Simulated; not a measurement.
**FH8NSi3: single point in a Gaussian basis from a Python script**

The task is a single point in a Gaussian basis, for FH8NSi3. SMILES: F[SiH2]N([SiH3])[SiH3].

All numbers are computed with the Python package of the program. Level of theory: BLYP/def2-SVP.

## (1) Starting point

Bond lengths: F1–Si2 1.594 Å, Si2–N3 1.696 Å, N3–Si4 1.709 Å, N3–Si5 1.647 Å, Si2–H6 1.497 Å, Si2–H7 1.511 Å, Si4–H8 1.494 Å, Si4–H9 1.410 Å, Si4–H10 1.529 Å, Si5–H11 1.523 Å, Si5–H12 1.473 Å, Si5–H13 1.481 Å. Angles (14 of 21 angles, heavy atoms first): F1–Si2–N3 110.4°, Si2–N3–Si4 106.4°, Si2–N3–Si5 110.7°, Si4–N3–Si5 113.8°, F1–Si2–H6 111.1°, F1–Si2–H7 106.9°, N3–Si2–H6 109.8°, N3–Si2–H7 111.4°, N3–Si4–H8 105.9°, N3–Si4–H9 114.0°, N3–Si4–H10 110.7°, N3–Si5–H11 112.3°, N3–Si5–H12 109.0°, N3–Si5–H13 111.6°.

The script reads fh8nsi3.xyz:

```xyz
13

F     0.63020    1.41310    1.59540
Si    0.98050    1.23360    0.05050
N     0.12330   -0.07680   -0.60200
Si    0.62730   -1.46170    0.26320
Si   -1.49970    0.19510   -0.53270
H     0.66850    2.47730   -0.72160
H     2.47270    1.01520   -0.04000
H    -0.06890   -2.61960   -0.37500
H     2.01760   -1.69080    0.22000
H     0.14370   -1.39830    1.71210
H    -2.00080    0.33850    0.89840
H    -1.81130    1.43310   -1.26800
H    -2.26270   -0.89350   -1.18560
```

## (2) The code

Input file energy_fh8nsi3.py:

```python
from pathlib import Path

import dft as az
import numpy as np

params = {
    "basis_set": "def2-SVP",
    "xc": "blyp",
}


def main() -> None:
    molecule = az.Crystal.molecule_from_extxyz("fh8nsi3.xyz")

    calc = (
        molecule.calculation()
        .basis(gaussian=params["basis_set"])
        .functional(params["xc"])
        .forces()
        .orbitals()
    )
    outcome = calc.run(threads=1, runs_dir="out")
    data = outcome.report

    for key in ("converged", "free_energy_ev", "reference_energy_ev", "n_frozen", "n_occupied", "n_virtual"):
        print(f"{key:22s} {data[key]}")

    state = data["mean_field"]["state"]
    print(f"mean field: {state['energy']['hartree']:.7f} Ha, <S^2> = {abs(state['spin_squared']):.4f}, stability: {state.get('stability', {}).get('kind')}")

    symbols = [site.symbol for site in molecule.cartesian_sites]
    forces = np.array(data["forces_ev_ang"])
    print("largest force", round(float(np.linalg.norm(forces, axis=1).max()), 4), "eV/A, rms", round(float(np.sqrt((forces ** 2).mean())), 4))

    charges = data["charge_distribution"]
    dipole = np.array(charges["dipole_moment_e_ang"]) * 4.803205
    print("dipole (D): {:.3f} {:.3f} {:.3f}, length {:.3f}".format(*dipole, np.linalg.norm(dipole)))
    print("atom  Mulliken   Lowdin")
    for symbol, m, l in zip(symbols, charges["mulliken_charges_e"], charges["lowdin_charges_e"]):
        print(f"{symbol:4s} {m:9.3f} {l:8.3f}")

    lines = Path(data["orbitals_path"]).read_text().splitlines()
    field_of = lambda key: [line.split("=")[1].strip() for line in lines if line.startswith(key)]
    orbitals = [(27.211386 * float(e), s, float(n)) for e, s, n in zip(field_of("Ene="), field_of("Spin="), field_of("Occup="))]
    homo = max(e for e, _, n in orbitals if n > 0.5)
    lumo = min(e for e, _, n in orbitals if n < 0.5)
    print(f"HOMO {homo:.3f} eV, LUMO {lumo:.3f} eV, gap {lumo - homo:.3f} eV")


if __name__ == "__main__":
    main()
```

## (3) The run

Run with:

```bash
> python energy_fh8nsi3.py
```

Output:

```text
converged              True
free_energy_ev         -27959.44553506787
reference_energy_ev    -27959.44553506787
n_frozen               0
n_occupied             [33, 33]
n_virtual              [89, 89]
mean field: -1027.4906718 Ha, <S^2> = 0.0000, stability: minimum
largest force 4.7193 eV/A, rms 1.2559
dipole (D): 0.513 -0.268 -0.640, length 0.863
atom  Mulliken   Lowdin
F       -0.274    0.045
Si       0.649    0.134
N       -0.494   -0.046
Si       0.413    0.267
Si       0.398    0.226
H       -0.102   -0.084
H       -0.109   -0.086
H       -0.088   -0.078
H       -0.074   -0.074
H       -0.066   -0.070
H       -0.077   -0.075
H       -0.088   -0.077
H       -0.086   -0.081
HOMO -7.012 eV, LUMO -0.593 eV, gap 6.419 eV
```

Wall time 6.1 s (1 thread of Arm Neoverse V1, shared host); peak memory 0.23 GiB.

## (4) The run's own record

The report of the run holds:

| item | value |
| --- | --- |
| SCF cycles in all | 16 |
| orbitals | 122 |
| total energy (eV) | -27959.44554 |

## (5) Pictures from the orbitals

Orbitals, density, ELF and potential are computed afterwards from the orbital file.

Frontier orbitals at BLYP/def2-SVP, with the share of their density that lies nearest to each atom:

| orbital | energy (eV) | lies on |
| --- | --- | --- |
| HOMO-1 | -7.75 | H7 28 %, H6 25 %, F1 9 % |
| HOMO | -7.01 | N3 45 %, H11 19 %, H10 14 % |
| LUMO | -0.59 | Si4 11 %, Si2 11 %, F1 10 % |

ELF in a plane through or near 7 of the atoms.

Ten even steps from '0' (0.00) to '9' (1.00):
```
0000000000000000000000000000
0000000000000000000000000000
0000000000000023210000000000
0000000000004899983000000000
0000013540006999995000000000
0000289998104999994111100000
0001699999501699864688840000
0001599999610121215999994000
0000047984236675117999995000
0000023411158258534798730000
0001489971267537410010000000
0006999999225775336662000000
0005999996002312169999820000
0001489740179962389999930000
0000011000799998469999810000
0000000002999998212665100000
0000000001799996000000000000
0000000000024420000000000000
0000000000000000000000000000
0000000000000000000000000000
```
The map spans 10.1 Å across and 10.4 Å up, centred on the molecule. Atoms in the plane (x, y in Å): N3 (0.0, 0.0), H6 (-0.3, -2.6), H7 (2.0, -1.7), H8 (0.5, 2.5), H9 (2.4, 1.0), H12 (-2.4, -0.9), H13 (-2.2, 1.5).

On the surface of density 0.002 e/bohr³ the electrostatic potential runs from -0.71 V near F1 to 1.28 V near H7.

## (6) Results

| quantity | value |
| --- | --- |
| total energy | -27959.4455 eV |
| largest force | 4.719 eV/Å |
| dipole moment | 0.86 D |
| HOMO-LUMO gap of the mean field | 6.42 eV |

Forces reach 4.72 eV/Å, so the atoms aren't at rest. Total energies depend on the basis set; only differences at equal settings carry meaning. The geometry is a force-field or estimated start, not a minimum of this method, and the basis set is short of its limit. The Löwdin charges here are taken after orthogonalising the functions within each atom; they differ from plain Löwdin charges, and their signs can be unphysical. Levels such as HOMO and LUMO are orbital energies: with a density functional they aren't the ionisation energy and electron affinity, and their gap isn't the fundamental gap.
